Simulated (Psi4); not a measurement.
# C2H3IO (acetyl iodide) at CAM-B3LYP/def2-SVP (core potential)

Aim: the vertical ionisation energy of C2H3IO (acetyl iodide) at CAM-B3LYP/def2-SVP (core potential), from 2 runs. Input form: a Python script.

The calculation is run with Psi4 1.11.

4 further runs of the same task are left out: 1 that didn't finish, 3 set aside as unsound or not needed.

## (1) Starting point

The species is C2H3IO (7 atoms), meant as a singlet with charge 0. As SMILES, `CC(=O)I`. The coordinates come from a PBE0-D4/def2-TZVP relaxation.

Bond lengths: C1–C2 1.492 Å, C2–O3 1.175 Å, C2–I4 2.199 Å, C1–H5 1.090 Å, C1–H6 1.091 Å, C1–H7 1.091 Å. Angles: C1–C2–O3 128.0°, C1–C2–I4 111.9°, O3–C2–I4 120.1°, C2–C1–H5 109.4°, C2–C1–H6 109.1°, C2–C1–H7 109.2°, H5–C1–H6 110.8°, H5–C1–H7 110.9°, H6–C1–H7 107.4°.

## (2) Energy and gradient at CAM-B3LYP/def2-SVP (core potential)

Input file job.py:

```python
import psi4

psi4.set_memory('2200 MB')
psi4.set_num_threads(1)
psi4.core.set_output_file('psi4.out', False)

geom = psi4.geometry("""
0 1
C      0.52415334     1.22550629     0.31424256
C     -0.05446191    -1.51735559     0.01889726
O      1.06467170    -3.24768332     0.84703194
I     -3.45560988    -2.14185338    -2.28503793
H      2.21373857     1.44828610     1.47256908
H      0.79788016     2.06352424    -1.54974550
H     -1.09035308     2.16961346     1.18204259
units bohr
symmetry c1
""")

psi4.set_options({
    'basis': 'def2-SVP',
    'puream': True,
    'e_convergence': 1e-09,
    'd_convergence': 1e-08,
    'scf_type': 'pk',
    'dft_radial_points': 99,
    'dft_spherical_points': 590,
})

energy_value, wavefunction = psi4.gradient('cam-b3lyp', return_wfn=True)
print('gradient / Eh bohr^-1')
print(energy_value.np.round(6))
print(f'energy = {wavefunction.energy():.10f} Eh')
```

The run is started by

```bash
$ python job.py
```

psi4.out:

```text
gradient() will perform analytic gradient computation.

   => Loading Basis Set <=

    Name: DEF2-SVP
    Role: ORBITAL
    Keyword: BASIS

    !!!  WARNING: ECP capability is in beta. Please check occupations closely.  !!!

         ---------------------------------------------------------
                                   SCF
                              RKS Reference
                        1 Threads,   2098 MiB Core
         ---------------------------------------------------------

  ==> Geometry <==

    Molecular point group: c1
    Full point group: C1

    Geometry (in Bohr), charge = 0, multiplicity = 1:

       Center              X                  Y                   Z               Mass
    ------------   -----------------  -----------------  -----------------  -----------------
         C            2.960143490246     3.117738429385     1.910979667730    12.000000000000
         C            2.381528240246     0.374876549385     1.615634367730    12.000000000000
         O            3.500661850246    -1.355451180615     2.443769047730    15.994914619570
         I           -1.019619729754    -0.249621240615    -0.688300822270   126.904471900000
         H            4.649728720246     3.340518239385     3.069306187730     1.007825032230
         H            3.233870310246     3.955756379385     0.046991607730     1.007825032230
         H            1.345637070246     4.061845599385     2.778779697730     1.007825032230

  Running in c1 symmetry.

  Rotational constants: A =      0.34120  B =      0.07416  C =      0.06161 [cm^-1]
  Rotational constants: A =  10228.81697  B =   2223.21631  C =   1847.07312 [MHz]
  Nuclear repulsion =  172.521789890691878

  Charge       = 0
  Multiplicity = 1
  Electrons    = 48
  Nalpha       = 24
  Nbeta        = 24

  ==> Algorithm <==

  SCF Algorithm Type is PK.
  DIIS enabled.
  MOM disabled.
  Fractional occupation disabled.
  Guess Type is SAD.
  Energy threshold   = 1.00e-09
  Density threshold  = 1.00e-08
  Integral threshold = 1.00e-12

  ==> Primary Basis <==

  Basis Set: DEF2-SVP
    Blend: DEF2-SVP
    Number of shells: 37
    Number of basis functions: 83
    Number of Cartesian functions: 88
    Spherical Harmonics?: true
    Max angular momentum: 2

  Core potential: DEF2-SVP
    Number of shells: 4
    Number of ECP primitives: 29
    Number of ECP core electrons: 28
    Max angular momentum: 3

  ==> DFT Potential <==

   => LibXC <=

    Version 7.1.2

   => Composite Functional: CAM-B3LYP <=

    CAM-B3LYP Hyb-GGA Exchange-Correlation Functional

    Deriv               =              1
    GGA                 =           TRUE
    Meta                =          FALSE

    Exchange Hybrid     =           TRUE
    MP2 Hybrid          =          FALSE

   => Exchange Functionals <=

    0.3500         Becke 88 [omega = 0.3300]
    0.4600   Short-range recipe for B88 functional - erf [omega = 0.3300]

   => Exact (HF) Exchange <=

    0.4600            HF,LR [omega = 0.3300]
    0.1900               HF

   => Correlation Functionals <=

    0.1900   Vosko, Wilk & Nusair (VWN5)
    0.8100   Lee, Yang & Parr

   => LibXC Density Thresholds  <==

    XC_HYB_GGA_XC_CAM_B3LYP:  1.00E-14

   => Molecular Quadrature <=

    Radial Scheme          =       TREUTLER
    Pruning Scheme         =           NONE
    Nuclear Scheme         =       TREUTLER

    Blocking Scheme        =         OCTREE
    BS radius alpha        =              1
    Pruning alpha          =              1
    Radial Points          =             99
    Spherical Points       =            590
    Total Points           =         382277
    Total Blocks           =           2745
    Max Points             =            256
    Max Functions          =             82
    Weights Tolerance      =       1.00E-15

  ==> Integral Setup <==

  Using in-core PK algorithm.
   Calculation information:
      Number of atoms:                   7
      Number of AO shells:              37
      Number of primitives:             74
      Number of atomic orbitals:        88
      Number of basis functions:        83

      Integral cutoff                 1.00e-12
      Number of threads:                 1

  Performing in-core PK
  Using 18233523 doubles for integral storage.
  We computed 235499 shell quartets total.
  Whereas there are 247456 unique shell quartets.

  Computing range-separated integrals for PK
  We computed 235499 wK shell quartets total.
  Whereas there are 247456 wK unique shell quartets.

  ==> DiskJK: Disk-Based J/K Matrices <==

    J tasked:                  Yes
    K tasked:                  Yes
    wK tasked:                 Yes
    Omega:               3.300E-01
    Memory [MiB]:              811
    Schwarz Cutoff:          1E-12

  Cached 100.0% of DFT collocation blocks in 0.744 [GiB].

  Minimum eigenvalue in the overlap matrix is 3.7342519685E-03.
  Reciprocal condition number of the overlap matrix is 6.9828665313E-04.
    Using symmetric orthogonalization.

  ==> Pre-Iterations <==

  SCF Guess: Superposition of Atomic Densities via on-the-fly atomic UHF (no occupation information).

   -------------------------
    Irrep   Nso     Nmo
   -------------------------
     A         83      83
   -------------------------
    Total      83      83
   -------------------------

  ==> Iterations <==

                        Total Energy        Delta E     RMS |[F,P]|

   @RKS iter SAD:  -447.28595270291038   -4.47286e+02   0.00000e+00
   @RKS iter   1:  -450.53771611590270   -3.25176e+00   7.78699e-03 ADIIS/DIIS
   @RKS iter   2:  -450.62899234323800   -9.12762e-02   7.00837e-03 ADIIS/DIIS
   @RKS iter   3:  -450.74347115614074   -1.14479e-01   2.21396e-03 ADIIS/DIIS
   @RKS iter   4:  -450.75648441425597   -1.30133e-02   3.72118e-04 ADIIS/DIIS
   @RKS iter   5:  -450.75685093835881   -3.66524e-04   1.01340e-04 ADIIS/DIIS
   @RKS iter   6:  -450.75688952197453   -3.85836e-05   2.14529e-05 DIIS
   @RKS iter   7:  -450.75689266295853   -3.14098e-06   6.37448e-06 DIIS
   @RKS iter   8:  -450.75689292271926   -2.59761e-07   3.42994e-06 DIIS
   @RKS iter   9:  -450.75689302096225   -9.82430e-08   8.28463e-07 DIIS
   @RKS iter  10:  -450.75689302694627   -5.98402e-09   1.83118e-07 DIIS
   @RKS iter  11:  -450.75689302752221   -5.75938e-10   3.89128e-08 DIIS
   @RKS iter  12:  -450.75689302754103   -1.88152e-11   1.07305e-08 DIIS
   @RKS iter  13:  -450.75689302754290   -1.87583e-12   3.72494e-09 DIIS
  Energy and wave function converged.

  ==> Post-Iterations <==

   Electrons on quadrature grid:
      Ntotal   =   47.9999998232 ; deviation = -1.768e-07

    Orbital Energies [Eh]
    ---------------------

    Doubly Occupied:

       1A    -19.255592     2A    -10.411010     3A    -10.299860
       4A     -6.909444     5A     -4.937424     6A     -4.924663
       7A     -4.923536     8A     -1.984356     9A     -1.980412
      10A     -1.979520    11A     -1.968681    12A     -1.968661
      13A     -1.178401    14A     -0.866482    15A     -0.778246
      16A     -0.623370    17A     -0.560178    18A     -0.553676
      19A     -0.550010    20A     -0.479670    21A     -0.473017
      22A     -0.339370    23A     -0.324082    24A     -0.318363

    Virtual:

      25A      0.007592    26A      0.009234    27A      0.101703
      28A      0.153380    29A      0.157944    30A      0.257118
      31A      0.273377    32A      0.326637    33A      0.413342
      34A      0.424457    35A      0.446869    36A      0.466646
      37A      0.472143    38A      0.473071    39A      0.479710
      40A      0.515821    41A      0.586931    42A      0.628437
      43A      0.632455    44A      0.657515    45A      0.690341
      46A      0.706091    47A      0.716897    48A      0.754102
      49A      0.795350    50A      0.818528    51A      0.943635
      52A      0.957705    53A      1.055440    54A      1.206006
      55A      1.252365    56A      1.388471    57A      1.538534
      58A      1.560673    59A      1.630992    60A      1.689310
      61A      1.742999    62A      1.787989    63A      1.828179
      64A      1.899014    65A      1.956515    66A      2.044800
      67A      2.146196    68A      2.397842    69A      2.414499
      70A      2.496768    71A      2.619707    72A      2.720640
      73A      2.737421    74A      2.811637    75A      2.964276
      76A      2.979879    77A      3.231324    78A      3.357223
      79A      3.672546    80A     18.640262    81A     18.683122
      82A     18.922691    83A     55.816105

    Final Occupation by Irrep:
              A
    DOCC [    24 ]
    NA   [    24 ]
    NB   [    24 ]

  @RKS Final Energy:  -450.75689302754290

   => Energetics <=

    Nuclear Repulsion Energy =            172.5217898906918776
    One-Electron Energy =               -1068.3921779861184405
    Two-Electron Energy =                 476.2381624812477980
    DFT Exchange-Correlation Energy =     -31.1246674133641790
    Empirical Dispersion Energy =           0.0000000000000000
    VV10 Nonlocal Energy =                  0.0000000000000000
    Total Energy =                       -450.7568930275429011

Computation Completed

Properties will be evaluated at   0.000000,   0.000000,   0.000000 [a0]

Properties computed using the SCF density matrix

 Multipole Moments:

 ------------------------------------------------------------------------------------
     Multipole            Electronic (a.u.)      Nuclear  (a.u.)        Total (a.u.)
 ------------------------------------------------------------------------------------

 L = 1.  Multiply by 2.5417464519 to convert [e a0] to [Debye]
 Dipole X            :        -43.5393347           43.7940680            0.2547333
 Dipole Y            :        -14.2023448           15.2296696            1.0273249
 Dipole Z            :        -29.2612253           29.3973935            0.1361682
 Magnitude           :                                                    1.0671585

 ------------------------------------------------------------------------------------

	total time  =         18 seconds =       0.30 minutes

         ------------------------------------------------------------
                                   SCF GRAD
         ------------------------------------------------------------

  ==> Geometry <==

    Molecular point group: c1
    Full point group: C1

    Geometry (in Bohr), charge = 0, multiplicity = 1:

       Center              X                  Y                   Z               Mass
    ------------   -----------------  -----------------  -----------------  -----------------
         C            2.960143490246     3.117738429385     1.910979667730    12.000000000000
         C            2.381528240246     0.374876549385     1.615634367730    12.000000000000
         O            3.500661850246    -1.355451180615     2.443769047730    15.994914619570
         I           -1.019619729754    -0.249621240615    -0.688300822270   126.904471900000
         H            4.649728720246     3.340518239385     3.069306187730     1.007825032230
         H            3.233870310246     3.955756379385     0.046991607730     1.007825032230
         H            1.345637070246     4.061845599385     2.778779697730     1.007825032230

  Nuclear repulsion =  172.521789890691878

  ==> Basis Set <==

  Basis Set: DEF2-SVP
    Blend: DEF2-SVP
    Number of shells: 37
    Number of basis functions: 83
    Number of Cartesian functions: 88
    Spherical Harmonics?: true
    Max angular momentum: 2

  Core potential: DEF2-SVP
    Number of shells: 4
    Number of ECP primitives: 29
    Number of ECP core electrons: 28
    Max angular momentum: 3

  ==> DirectJKGrad: Integral-Direct SCF Gradients <==

    Gradient:                    1
    J tasked:                  Yes
    K tasked:                  Yes
    wK tasked:                 Yes
    Omega:               3.300E-01
    Integrals threads:           1
    Schwarz Cutoff:          1E-12

  ==> DFT Potential <==

   => LibXC <=

    Version 7.1.2

   => Composite Functional: CAM-B3LYP <=

    CAM-B3LYP Hyb-GGA Exchange-Correlation Functional

    Deriv               =              1
    GGA                 =           TRUE
    Meta                =          FALSE

    Exchange Hybrid     =           TRUE
    MP2 Hybrid          =          FALSE

   => Exchange Functionals <=

    0.3500         Becke 88 [omega = 0.3300]
    0.4600   Short-range recipe for B88 functional - erf [omega = 0.3300]

   => Exact (HF) Exchange <=

    0.4600            HF,LR [omega = 0.3300]
    0.1900               HF

   => Correlation Functionals <=

    0.1900   Vosko, Wilk & Nusair (VWN5)
    0.8100   Lee, Yang & Parr

   => LibXC Density Thresholds  <==

    XC_HYB_GGA_XC_CAM_B3LYP:  1.00E-14

   => Molecular Quadrature <=

    Radial Scheme          =       TREUTLER
    Pruning Scheme         =           NONE
    Nuclear Scheme         =       TREUTLER

    Blocking Scheme        =         OCTREE
    BS radius alpha        =              1
    Pruning alpha          =              1
    Radial Points          =             99
    Spherical Points       =            590
    Total Points           =         382277
    Total Blocks           =           2745
    Max Points             =            256
    Max Functions          =             82
    Weights Tolerance      =       1.00E-15

  -Total Gradient:
     Atom            X                  Y                   Z
    ------   -----------------  -----------------  -----------------
       1        0.000186630128     0.001026339778     0.000090077101
       2       -0.000607723755     0.001283858693    -0.000472182589
       3       -0.001488857105     0.001883626542    -0.001094759760
       4        0.003564710919     0.001357731790     0.002400393317
       5       -0.004372729309    -0.000346725342    -0.002998493059
       6       -0.001038994475    -0.002471148025     0.004523039183
       7        0.003757088753    -0.002738114227    -0.002447862046

	total time  =         10 seconds =       0.17 minutes
```

Standard output:

```text
gradient / Eh bohr^-1
[[ 1.870e-04  1.026e-03  9.000e-05]
 [-6.080e-04  1.284e-03 -4.720e-04]
 [-1.489e-03  1.884e-03 -1.095e-03]
 [ 3.565e-03  1.358e-03  2.400e-03]
 [-4.373e-03 -3.470e-04 -2.998e-03]
 [-1.039e-03 -2.471e-03  4.523e-03]
 [ 3.757e-03 -2.738e-03 -2.448e-03]]
energy = -450.7568930275 Eh
```

It took 30 s on 1 thread of AMD EPYC 7R43 (Zen 3), shared host; peak memory 1.1 GiB.

(Part 1 of 2 ends here.)
